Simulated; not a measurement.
# Na2WAu3: a trial structure relaxed, part 4 of 4

The task: take a trial cell of Na2WAu3 to zero force and stress.

DFT PBE, scalar-relativistic, plane waves, PAW. The steps go on from the part before.

### 5 Full relaxation

The end of the coarse run is made exact in the group found at a tolerance of 0.06 Å and reduced to its primitive cell.

File input.yaml:

```yaml
crystal:
  lattice:
    - [5.4990071681, 0.0, 0.0]
    - [-2.7495035841, 4.7622799032, 0.0]
    - [0.0, 0.0, 4.5945415581]
  atoms:
    - { symbol: Na, position: [0.3333333333, 0.6666666667, 0.0] }
    - { symbol: Na, position: [0.6666666667, 0.3333333333, 0.0] }
    - { symbol: W, position: [0.0, 0.0, 0.0] }
    - { symbol: Au, position: [0.5, 0.0, 0.5] }
    - { symbol: Au, position: [0.5, 0.5, 0.5] }
    - { symbol: Au, position: [0.0, 0.5, 0.5] }
basis:
  ecutwfc: 420
kpoints:
  mp_grid: { grid: [12, 12, 8] }
hamiltonian:
  xc: pbe
scf:
  occupations: { method: gaussian, width: 0.1 }
output:
  forces: true
  stress: true
  eigenvalues: true
relax:
  adjacent_minimum: "off"
  f_tol: 0.01
  max_steps: 80
  cell: { stress_tol: 0.05 }
```

Run with:

```bash
> dft run input.yaml --threads 1 --pin off --max-ram 2048MiB --backend cpu --events-out ev --progress --plain --runs-dir out
```

Standard output:

```text
Warning: RAYON_NUM_THREADS=1 ignored (pool sized by the plan → 1); use --threads N
Engine: dft, aarch64-unknown-linux-gnu
Pseudopotentials: kind: paw
Pseudopotential: Na, paw, valence charge 9, recommended cutoff 420 eV (normal), Na.paw
Pseudopotential: W, paw, valence charge 14, recommended cutoff 420 eV (normal), W.paw
Pseudopotential: Au, paw, valence charge 19, recommended cutoff 420 eV (normal), Au.paw
Functional definition: PBE
  parameter kappa = 0.804
  parameter beta = 0.06672455060314922
  exchange = pbe_x(kappa = kappa, mu = beta*pi^2/3)
  correlation = pbe_c(beta = beta)
Crystal: 6 atoms, lattice volume = 120.321 Å³
Basis set: ecut = 420 eV, 2325 PW (Γ), exchange–correlation on 80×80×64 points (8 copies of the dense FFT grid, shifted against one another)
Bands: 54, of which v1, the nominal top of the filled ones, is band 45 counted from 1 (44 counted from 0)
Symmetry: 24 space group operations
Space group: P6/mmm (ITA 191), of the structure as read, at distance tolerance 4.9e-5 Å
k-points: 95 of 1152
Non-local potential: Na, projectors of the file, l = 0: 3, l = 1: 2, l = 2: 1
Non-local potential: W, projectors of the file, l = 0: 3, l = 1: 2, l = 2: 2, l = 3: 1
Non-local potential: Au, projectors of the file, l = 0: 3, l = 1: 2, l = 2: 2, l = 3: 1
PAW form: soft (Blöchl's): semilocal exchange-correlation on the pseudo side does not see the compensation charge
PAW one-centre angular grid: Na, 110 points (default); XC on 64 Gauss nodes
PAW one-centre angular grid: W, 590 points (default); XC on 64 Gauss nodes
PAW one-centre angular grid: Au, 590 points (default); XC on 64 Gauss nodes
Initial density: superposition of atomic densities (neutral atoms: chi_scale 0, normalization atom), corrected by the library's trained network
Initial wavefunctions: pseudopotential atomic-orbital guess
Functional: x = pbe(κ = 0.804, μ = 0.2195149727645171), c = pbe(β = 0.06672455060314922)
SCF iter   1: F=—  HF=-52799.656497 eV  |F-HF|=—  |Δ(HF+E_count)|=         —  Δρ=3.33e-3  dr2=1.82e-2  ethr=1.77e-3  ⟨swp⟩=5.8  Hψ=16934  notcnv=0  defer=36
preconditioner: auto → Kerker (q_TF=auto, 2.595 Å⁻¹)  [metal: Δε(μ)=0.007 eV  Ē_g=11.325 eV  σ=0.100 eV  W_gap=0.04  n_scr=26 (ndim 8)  ℏωp=24.6 eV  f_vac=0.000  D(μ)=9.32/eV (n_scr^D=94)]
SCF iter   2: F=—  HF=-52799.658333 eV  |F-HF|=—  |Δ(HF+E_count)|=   1.84e-3  Δρ=1.75e-3  dr2=6.38e-3  ethr=2.05e-5  ⟨swp⟩=2.0  Hψ=7421  notcnv=0  defer=44
SCF iter   3: F=—  HF=-52799.657531 eV  |F-HF|=—  |Δ(HF+E_count)|=   8.02e-4  Δρ=4.82e-4  dr2=4.81e-4  ethr=7.17e-6  ⟨swp⟩=1.6  Hψ=5138  notcnv=0  defer=44
SCF iter   4: F=—  HF=-52799.657471 eV  |F-HF|=—  |Δ(HF+E_count)|=   5.91e-5  Δρ=1.81e-4  dr2=7.23e-5  ethr=5.40e-7  ⟨swp⟩=2.0  Hψ=6199  notcnv=0  defer=44
SCF iter   5: F=—  HF=-52799.657486 eV  |F-HF|=—  |Δ(HF+E_count)|=   1.48e-5  Δρ=6.79e-5  dr2=1.61e-5  ethr=8.12e-8  ⟨swp⟩=2.0  Hψ=5835  notcnv=0  defer=44
SCF iter   6: F=—  HF=-52799.657482 eV  |F-HF|=—  |Δ(HF+E_count)|=   4.26e-6  Δρ=3.11e-5  dr2=1.55e-6  ethr=1.81e-8  ⟨swp⟩=2.0  Hψ=6695  notcnv=0  defer=44
SCF iter   7: F=—  HF=-52799.657482 eV  |F-HF|=—  |Δ(HF+E_count)|=   3.24e-7  Δρ=1.05e-5  dr2=1.60e-7  ethr=1.74e-9  ⟨swp⟩=2.0  Hψ=6866  notcnv=0  defer=44
SCF iter   8: F=-52799.657482 eV  HF=-52799.657482 eV  |F-HF|=8.95e-10  |Δ(HF+E_count)|=   6.15e-9  Δρ=2.32e-6  dr2=7.49e-9  ethr=1.12e-10  ⟨swp⟩=8.7  Hψ=18678  notcnv=0
SCF 1 converged in 8 iterations: F = -52799.657482 eV  dr2 = 7.49e-9
relax step   1: F+E_penalty+E_count = -52799.65748170 eV  Δ(F+E_penalty+E_count) = +0.000e0 eV  max|allowed force component| = 2.217e-18 eV/Å  Δτ_max = 0.0000 Å  P = +0.140 GPa  Ω = 120.321 Å³  (8 SCF iters, dr2 threshold 1.00e-7 eV, accepted)
Crystal: 6 atoms, lattice volume = 120.633 Å³
Initial density: handed on by an earlier stage of this run
Initial wavefunctions: those handed on with the density
iter 1 solved again at ethr=4.42e-7 eV; its pass at ethr=3.10e-3 eV (dr2=3.93e-4 eV) is discarded
SCF iter   1: F=—  HF=-52799.657586 eV  |F-HF|=—  |Δ(HF+E_count)|=         —  Δρ=3.85e-4  dr2=4.79e-4  ethr=4.42e-7  ⟨swp⟩=2.2  Hψ=19867  notcnv=0
preconditioner: auto → Kerker (q_TF=auto, 2.593 Å⁻¹)  [metal: Δε(μ)=0.003 eV  Ē_g=11.289 eV  σ=0.100 eV  W_gap=0.02  n_scr=26 (ndim 8)  ℏωp=24.6 eV  f_vac=0.000  D(μ)=9.30/eV (n_scr^D=94)]
SCF iter   2: F=—  HF=-52799.657538 eV  |F-HF|=—  |Δ(HF+E_count)|=   4.85e-5  Δρ=1.93e-4  dr2=1.43e-4  ethr=4.42e-7  ⟨swp⟩=1.0  Hψ=5130  notcnv=0
SCF iter   3: F=—  HF=-52799.657503 eV  |F-HF|=—  |Δ(HF+E_count)|=   3.46e-5  Δρ=5.22e-5  dr2=1.19e-5  ethr=1.60e-7  ⟨swp⟩=1.2  Hψ=5173  notcnv=0
SCF iter   4: F=—  HF=-52799.657527 eV  |F-HF|=—  |Δ(HF+E_count)|=   2.34e-5  Δρ=3.03e-5  dr2=2.14e-6  ethr=1.33e-8  ⟨swp⟩=2.0  Hψ=7333  notcnv=0
SCF iter   5: F=—  HF=-52799.657526 eV  |F-HF|=—  |Δ(HF+E_count)|=   6.40e-7  Δρ=1.16e-5  dr2=3.19e-7  ethr=2.40e-9  ⟨swp⟩=2.0  Hψ=6091  notcnv=0
SCF iter   6: F=-52799.657526 eV  HF=-52799.657526 eV  |F-HF|=1.13e-8  |Δ(HF+E_count)|=   8.02e-8  Δρ=3.93e-6  dr2=2.35e-8  ethr=8.07e-11  ⟨swp⟩=4.3  Hψ=16132  notcnv=0
SCF 2 converged in 6 iterations: F = -52799.657526 eV  dr2 = 2.35e-8
relax step   2: F+E_penalty+E_count = -52799.65752598 eV  Δ(F+E_penalty+E_count) = -4.428e-5 eV  max|allowed force component| = 1.793e-17 eV/Å  Δτ_max = 0.0000 Å  P = -0.036 GPa  Ω = 120.633 Å³  energy of the carried Pulay correction = -6.776e-5 eV  (6 SCF iters, dr2 threshold 7.19e-8 eV, accepted)
Crystal: 6 atoms, lattice volume = 120.593 Å³
iter 1 solved again at ethr=2.85e-8 eV; its pass at ethr=3.10e-3 eV (dr2=2.54e-5 eV) is discarded
SCF iter   1: F=—  HF=-52799.657531 eV  |F-HF|=—  |Δ(HF+E_count)|=         —  Δρ=8.23e-5  dr2=2.22e-5  ethr=2.85e-8  ⟨swp⟩=2.1  Hψ=19923  notcnv=0
preconditioner: auto → Kerker (q_TF=auto, 2.594 Å⁻¹)  [metal: Δε(μ)=0.000 eV  Ē_g=11.289 eV  σ=0.100 eV  W_gap=0.00  n_scr=26 (ndim 8)  ℏωp=24.6 eV  f_vac=0.000  D(μ)=9.29/eV (n_scr^D=94)]
SCF iter   2: F=—  HF=-52799.657567 eV  |F-HF|=—  |Δ(HF+E_count)|=   3.58e-5  Δρ=4.12e-5  dr2=6.68e-6  ethr=2.49e-8  ⟨swp⟩=1.0  Hψ=5130  notcnv=0
SCF iter   3: F=—  HF=-52799.657555 eV  |F-HF|=—  |Δ(HF+E_count)|=   1.24e-5  Δρ=1.08e-5  dr2=5.03e-7  ethr=7.51e-9  ⟨swp⟩=1.1  Hψ=5140  notcnv=0
SCF iter   4: F=—  HF=-52799.657554 eV  |F-HF|=—  |Δ(HF+E_count)|=   1.26e-7  Δρ=5.29e-6  dr2=5.96e-8  ethr=5.65e-10  ⟨swp⟩=1.5  Hψ=5342  notcnv=0
iter 5 did not close the SCF: its close was put off for the readings that it lacked (scf_convergence_deferred on its scf_iter line)
SCF iter   5: F=-52799.657554 eV  HF=-52799.657554 eV  |F-HF|=7.04e-9  |Δ(HF+E_count)|=   1.96e-8  Δρ=1.95e-6  dr2=9.26e-9  ethr=6.69e-11  ⟨swp⟩=2.3  Hψ=7957  notcnv=0
SCF iter   6: F=-52799.657554 eV  HF=-52799.657554 eV  |F-HF|=7.28e-10  |Δ(HF+E_count)|=   2.12e-9  Δρ=8.25e-7  dr2=1.03e-9  ethr=1.04e-11  ⟨swp⟩=2.1  Hψ=17594  notcnv=0
SCF 3 converged in 6 iterations: F = -52799.657554 eV  dr2 = 1.03e-9
relax step   3: F+E_penalty+E_count = -52799.65755437 eV  Δ(F+E_penalty+E_count) = -2.839e-5 eV  max|allowed force component| = 3.759e-18 eV/Å  Δτ_max = 0.0000 Å  P = -0.001 GPa  Ω = 120.593 Å³  energy of the carried Pulay correction = -5.865e-5 eV  (6 SCF iters, dr2 threshold 9.95e-9 eV, accepted)
Initial wavefunctions: pseudopotential atomic-orbital guess (no wavefunctions were taken with the density)
iter 1 solved again at ethr=8.11e-8 eV; its pass at ethr=3.10e-3 eV (dr2=7.22e-5 eV) is discarded
SCF iter   1: F=—  HF=-52799.657544 eV  |F-HF|=—  |Δ(HF+E_count)|=         —  Δρ=6.56e-5  dr2=1.15e-7  ethr=8.11e-8  ⟨swp⟩=3.1  Hψ=29161  notcnv=0
preconditioner: auto → Kerker (q_TF=auto, 2.594 Å⁻¹)  [metal: Δε(μ)=0.001 eV  Ē_g=11.290 eV  σ=0.100 eV  W_gap=0.00  n_scr=26 (ndim 8)  ℏωp=24.6 eV  f_vac=0.000  D(μ)=9.29/eV (n_scr^D=94)]
SCF iter   2: F=—  HF=-52799.657606 eV  |F-HF|=—  |Δ(HF+E_count)|=   6.15e-5  Δρ=3.33e-5  dr2=2.97e-8  ethr=1.29e-10  ⟨swp⟩=2.7  Hψ=9078  notcnv=0
SCF iter   3: F=—  HF=-52799.657616 eV  |F-HF|=—  |Δ(HF+E_count)|=   1.04e-5  Δρ=1.66e-6  dr2=8.66e-10  ethr=3.34e-11  ⟨swp⟩=1.1  Hψ=5142  notcnv=0
SCF iter   4: F=—  HF=-52799.657616 eV  |F-HF|=—  |Δ(HF+E_count)|=   1.58e-8  Δρ=2.77e-7  dr2=1.43e-10  ethr=1.00e-12  ⟨swp⟩=1.9  Hψ=6570  notcnv=0
SCF iter   5: F=—  HF=-52799.657616 eV  |F-HF|=—  |Δ(HF+E_count)|=  3.64e-11  Δρ=1.48e-7  dr2=6.48e-11  ethr=1.00e-12  ⟨swp⟩=1.0  Hψ=5130  notcnv=0
iter 6 did not close the SCF: its close was put off for the readings that it lacked (scf_convergence_deferred on its scf_iter line)
SCF iter   6: F=-52799.657616 eV  HF=-52799.657616 eV  |F-HF|=1.46e-11  |Δ(HF+E_count)|=  7.28e-12  Δρ=7.65e-8  dr2=3.77e-12  ethr=1.00e-12  ⟨swp⟩=1.0  Hψ=5130  notcnv=0
iter 7 did not close the SCF: its close was put off for the readings that it lacked (scf_convergence_deferred on its scf_iter line)
SCF iter   7: F=-52799.657616 eV  HF=-52799.657616 eV  |F-HF|=2.18e-11  |Δ(HF+E_count)|=  2.91e-11  Δρ=3.01e-8  dr2=6.68e-13  ethr=1.00e-12  ⟨swp⟩=1.0  Hψ=5130  notcnv=0
iter 8 did not close the SCF: its close was put off for the readings that it lacked (scf_convergence_deferred on its scf_iter line)
SCF iter   8: F=-52799.657616 eV  HF=-52799.657616 eV  |F-HF|=1.46e-11  |Δ(HF+E_count)|=  1.46e-11  Δρ=9.43e-9  dr2=1.17e-13  ethr=1.00e-12  ⟨swp⟩=1.0  Hψ=5130  notcnv=0
iter 9 did not close the SCF: its close was put off for the readings that it lacked (scf_convergence_deferred on its scf_iter line)
SCF iter   9: F=-52799.657616 eV  HF=-52799.657616 eV  |F-HF|=0.00e0  |Δ(HF+E_count)|=  7.28e-12  Δρ=3.46e-9  dr2=1.55e-14  ethr=1.00e-12  ⟨swp⟩=1.0  Hψ=5130  notcnv=0
SCF iter  10: F=-52799.657616 eV  HF=-52799.657616 eV  |F-HF|=1.46e-11  |Δ(HF+E_count)|=    0.00e0  Δρ=7.51e-10  dr2=8.18e-16  ethr=1.00e-12  ⟨swp⟩=1.0  Hψ=10640  notcnv=0
SCF 4 converged in 10 iterations: F = -52799.657616 eV  dr2 = 8.18e-16
relax step   4: F+E_penalty+E_count = -52799.65761599 eV  Δ(F+E_penalty+E_count) = -6.162e-5 eV  max|allowed force component| = 4.000e-18 eV/Å  Δτ_max = 0.0000 Å  P = -0.002 GPa  Ω = 120.593 Å³  stress off target by 8.05e-3 GPa  SCF on the basis re-selected at this cell (its energy is not comparable with the rows above)  (10 SCF iters)
basis re-selected at this cell: Δ(F+E_penalty+E_count) = -6.162e-5 eV, ΔP = -0.000 GPa vs the last step (what re-selecting the basis moved, of the pressure what is left beyond the Pulay correction that the steps carried, after the strain that the cell walked since its last selection, with what the two solves' SCF thresholds leave and, on support functions, any second-order correction that the steps lacked; it is no measure of the basis error at this ecutwfc). This SCF's stress stands 8.05e-3 GPa from its target on what of the cell is left free (relax.cell.stress_tol is 5.00e-2 GPa) and its largest allowed force component is 4.00e-18 eV/Å (relax.f_tol is 1.00e-2 eV/Å): within both
SCF converged after 10 iterations
Free energy (F): -52799.657616 eV
Harris-Foulkes:  -52799.657616 eV  (|F-HF|=1.46e-11)
Internal energy: -52799.611167 eV  (E = F + TS)
E sigma→0 (E₀):  -52799.634391 eV
Entropy (-TS):   -0.046449 eV (-7.742 meV/atom)
Fermi energy:    12.492899 eV
--- Per-component energies (eV) ---
  E_band       = -1549.784258
  E_kinetic    = 2499.501839
  E_local      = -10571.465048  (includes V_loc(G=0)·N_el)
  E_nonlocal   = 456.027131
  E_hartree    = 4256.014144
  E_xc         = -1023.569117
  E_vxc        = -1157.440726  (∫ρ·V_xc dr)
  E_paw        = -38208.238323  (= ΣΔE_a)
  E_vpaw       = -1288.439787  (= ΣTr[D̂ρ^β])
  E_aug_tail   = 0.004047  (compensation charges beyond the density's cutoff)
  E_ewald      = -10207.885839
  E_smearing   = -0.046449  (= −TS)
  E_closure    = -0.000000  (closes the sum)
  Σ components = -52799.657616   (vs F -52799.657616, Δ=0.00e0)
--- Forces (eV/Å), atoms counted from 1 ---
  atom   1  Na    -0.00000000    -0.00000000     0.00000000
  atom   2  Na     0.00000000     0.00000000    -0.00000000
  atom   3  W      0.00000000     0.00000000    -0.00000000
  atom   4  Au     0.00000000     0.00000000     0.00000000
  atom   5  Au    -0.00000000     0.00000000    -0.00000000
  atom   6  Au    -0.00000000     0.00000000    -0.00000000
  max |Σ_I F_I| component: 5.78e-19 eV/Å
--- Stress (GPa, compression-positive) ---
       -0.006518      -0.000000      -0.000000
        0.000000      -0.006518      -0.000000
       -0.000000      -0.000000       0.008051
  P = ⅓ Tr σ = -0.0017 GPa (-0.017 kbar)
--- Band table (eV; the first three rows and the last of 95) ---
  k-point 0: bands = ["-92.8792", "-92.8665", "-92.8665", "-61.7610", "-44.5495", "-44.3655", "-44.3655", "-44.3150", "-44.2880", "-44.2880", "-44.2224", "-44.2224", "-44.1782", "-38.7565", "-38.7467", "-26.0619", "-25.8747", "-25.8747", "-10.7374", "-10.7374", "-10.7266", "-10.7184", "-10.6639", "-10.6639", "4.5644", "6.4971", "6.7692", "6.7692", "7.0898", "7.6446", "7.8995", "7.8995", "8.6715", "8.6715", "9.5887", "9.6963", "9.6963", "9.6995", "9.6995", "11.3340", "12.3393", "12.5301", "12.5301", "12.9414", "13.0755", "13.0755", "13.4765", "13.4765", "13.7842", "14.1477", "16.2247", "16.2247", "19.1766", "19.1766"]
  k-point 1: bands = ["-92.8792", "-92.8665", "-92.8665", "-61.7610", "-44.5495", "-44.3655", "-44.3655", "-44.3151", "-44.2880", "-44.2880", "-44.2224", "-44.2224", "-44.1782", "-38.7564", "-38.7468", "-26.0621", "-25.8747", "-25.8747", "-10.7368", "-10.7368", "-10.7291", "-10.7171", "-10.6641", "-10.6641", "4.6143", "6.5731", "6.7728", "6.7728", "7.0562", "7.6839", "7.8998", "7.8998", "8.7264", "8.7264", "9.5844", "9.7011", "9.7011", "9.7015", "9.7015", "11.3341", "12.0025", "12.4553", "12.4553", "12.5778", "12.5778", "12.9463", "13.0260", "14.1297", "14.1297", "15.2244", "16.1980", "16.1980", "18.8650", "18.8650"]
  k-point 2: bands = ["-92.8792", "-92.8665", "-92.8665", "-61.7610", "-44.5494", "-44.3655", "-44.3655", "-44.3154", "-44.2880", "-44.2880", "-44.2224", "-44.2224", "-44.1782", "-38.7560", "-38.7470", "-26.0627", "-25.8746", "-25.8746", "-10.7352", "-10.7352", "-10.7351", "-10.7142", "-10.6647", "-10.6647", "4.7326", "6.7814", "6.7814", "6.8031", "6.9776", "7.8021", "7.9004", "7.9004", "8.8689", "8.8689", "9.5740", "9.7049", "9.7049", "9.7180", "9.7180", "10.8415", "11.3341", "12.0924", "12.0924", "12.2552", "12.2552", "12.8248", "13.2328", "15.0791", "15.0791", "16.1318", "16.1318", "16.1759", "18.3063", "18.3063"]
  k-point 94: bands = ["-92.8728", "-92.8728", "-92.8665", "-61.7610", "-44.4388", "-44.4388", "-44.3161", "-44.3019", "-44.3019", "-44.2881", "-44.2724", "-44.2199", "-44.2199", "-38.7513", "-38.7513", "-26.0634", "-25.8746", "-25.8746", "-10.7435", "-10.7266", "-10.7266", "-10.6992", "-10.6992", "-10.6562", "6.8696", "6.8696", "7.4083", "7.6632", "7.7017", "7.7017", "8.1576", "8.1576", "8.7475", "8.7475", "8.8109", "8.8109", "8.9819", "9.2816", "9.3517", "9.6256", "9.6256", "11.2309", "11.8619", "11.9378", "11.9378", "13.1509", "13.4007", "13.4007", "13.5335", "13.5335", "17.7512", "17.9367", "19.4546", "19.4546"]
--- Relaxed structure (3 steps of the walk, 3 accepted, 1 SCFs on fresh bases) ---
  F+E_penalty+E_count = -52799.65761599 eV   max|allowed force component| = 4.000e-18 eV/Å   (the final SCF, on the basis selected at the relaxed cell)
  cell:  # Å, volume = 120.5931 Å³
    - [5.501415694063001, 2.8880102903602135e-11, 0.0]
    - [-2.7507078470565114, 4.764365747822518, 0.0]
    - [0.0, 0.0, 4.600899909342878]
  atoms:
    - { symbol: Na, position: [0.3333333333333333, 0.6666666666666666, 0.0] }
    - { symbol: Na, position: [0.6666666666666667, 0.33333333333333326, 0.0] }
    - { symbol: W, position: [-1.7573275678909763e-35, -8.635911760014911e-36, 0.0] }
    - { symbol: Au, position: [0.4999999999999999, 0.0, 0.5] }
    - { symbol: Au, position: [0.5, 0.49999999999999994, 0.5] }
    - { symbol: Au, position: [0.0, 0.4999999999999999, 0.5] }
```

Run time: 100 s. Hardware: 1 thread of Arm Neoverse V2, shared host; peak memory 0.68 GiB.

Step by step:

```
step  energy from step 1 (eV/cell)  largest force component (eV/Å)  pressure (GPa)  volume (Å³)
   1                        0.0000                          0.0000            0.14       120.32
   2                        0.0000                          0.0000           -0.04       120.63
   3                       -0.0001                          0.0000            0.00       120.59
   4                       -0.0001                          0.0000            0.00       120.59
```

Step 1 is the start. Step 4 repeats the geometry before it on a plane-wave basis chosen anew for that cell, so its energy need not be comparable with the rows above.

|  | before | after | change |
| --- | --- | --- | --- |
| a (Å) | 5.499 | 5.501 | 0.0 % |
| b (Å) | 5.499 | 5.501 | 0.0 % |
| c (Å) | 4.595 | 4.601 | +0.1 % |
| volume (Å³/atom) | 20.05 | 20.10 | +0.2 % |
| shortest distance (Å) | 2.750 | 2.751 | 0.0 % |
| space group (0.01 Å) | P6/mmm | P6/mmm | same |

The run keeps the 24 symmetry operations of the start, so it could not have lowered the symmetry.

### 6 Outcome

What follows sums up all 4 parts. Changes of volume or cell count from the first structure of part 1.

```
                              quantity                                                                       value
symmetry at the end (tolerance 0.05 Å)                                                space group P6/mmm (No. 191)
                     conventional cell  a = 5.501 Å, b = 5.501 Å, c = 4.601 Å, α = 90.00°, β = 90.00°, γ = 120.00°
                                volume                                                               20.10 Å³/atom
              energy over the elements                                                               +1.00 eV/atom
                       gap on the mesh                                                                none (metal)
```

In words: The space group P6/mmm (No. 191) is kept, and the volume per atom grows by 5.4 % from the first guess. With a positive formation energy it can't be a ground state. No finished test with a distortion of lower symmetry is shown, so the end may be a saddle point. The runs treat Au, W without spin-orbit coupling.
